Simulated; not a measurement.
# CH6FGaOSi: the cost of one run

Program: an electronic-structure code, Gaussian basis. Level of theory: functionals in def2-TZVPP, the program's frozen cores in correlated methods. These are calculated values, not measurements.

The runs, in order: PBE-D4, r2SCAN-D4, PBE0-D4, B3LYP-D4, ωB97X-V, ωB97M-V, B2PLYP; CCSD(T)/def2-TZVPP; MP2/def2-QZVPP; extrapolation to the limit.

### 1 The relaxed structure

All runs share one geometry, relaxed beforehand with PBE0-D4 in a triple-zeta def2 set.

11 atoms, charge 0, spin multiplicity 1.

Atoms are counted from 1 here; the program's logs count them from 0.

Bond lengths: C1–Si2 1.848 Å, C1–H6 1.094 Å, C1–H7 1.092 Å, C1–H8 1.092 Å, Si2–F3 1.614 Å, Si2–H9 1.486 Å, Si2–H10 1.485 Å, Ga4–O5 1.815 Å, O5–H11 0.961 Å. Angles: Si2–C1–H6 110.1°, Si2–C1–H7 109.6°, Si2–C1–H8 111.1°, H6–C1–H7 108.9°, H6–C1–H8 108.1°, H7–C1–H8 109.1°, C1–Si2–F3 109.8°, C1–Si2–H9 112.2°, C1–Si2–H10 112.4°, F3–Si2–H9 105.9°, F3–Si2–H10 107.1°, H9–Si2–H10 109.1°, Ga4–O5–H11 124.1°.

### 2 PBE-D4 (GGA)

Input file in.yaml:

```yaml
crystal:
  periodic: [false, false, false]
  atoms:
    - {symbol: C, position_ang: [-1.092974, 0.045337, -0.969433]}
    - {symbol: Si, position_ang: [0.739549, 0.271289, -0.887814]}
    - {symbol: F, position_ang: [1.104474, 1.388089, 0.219087]}
    - {symbol: Ga, position_ang: [0.862272, -1.712625, 2.949714]}
    - {symbol: O, position_ang: [-0.123354, -0.348131, 2.272085]}
    - {symbol: H, position_ang: [-1.344265, -0.720366, -1.708869]}
    - {symbol: H, position_ang: [-1.466445, -0.270577, 0.006846]}
    - {symbol: H, position_ang: [-1.591788, 0.972880, -1.259239]}
    - {symbol: H, position_ang: [1.300761, 0.769983, -2.170007]}
    - {symbol: H, position_ang: [1.447364, -0.975345, -0.499569]}
    - {symbol: H, position_ang: [0.229704, 0.522566, 2.067896]}
basis:
  gaussian: {orbitals: def2-TZVPP}
hamiltonian: {xc: pbe, dispersion: d4}
output: {forces: true, orbitals: {seedname: orbitals}}
```

Command:

```bash
> dft run in.yaml --threads 4 --pin off --events-out ev --progress --plain --max-ram 10444MiB
```

Q: Estimate wall time and peak memory on 4 threads of Intel Xeon at 2.50GHz, shared host.

About 11 s, with a peak of 0.39 GiB.
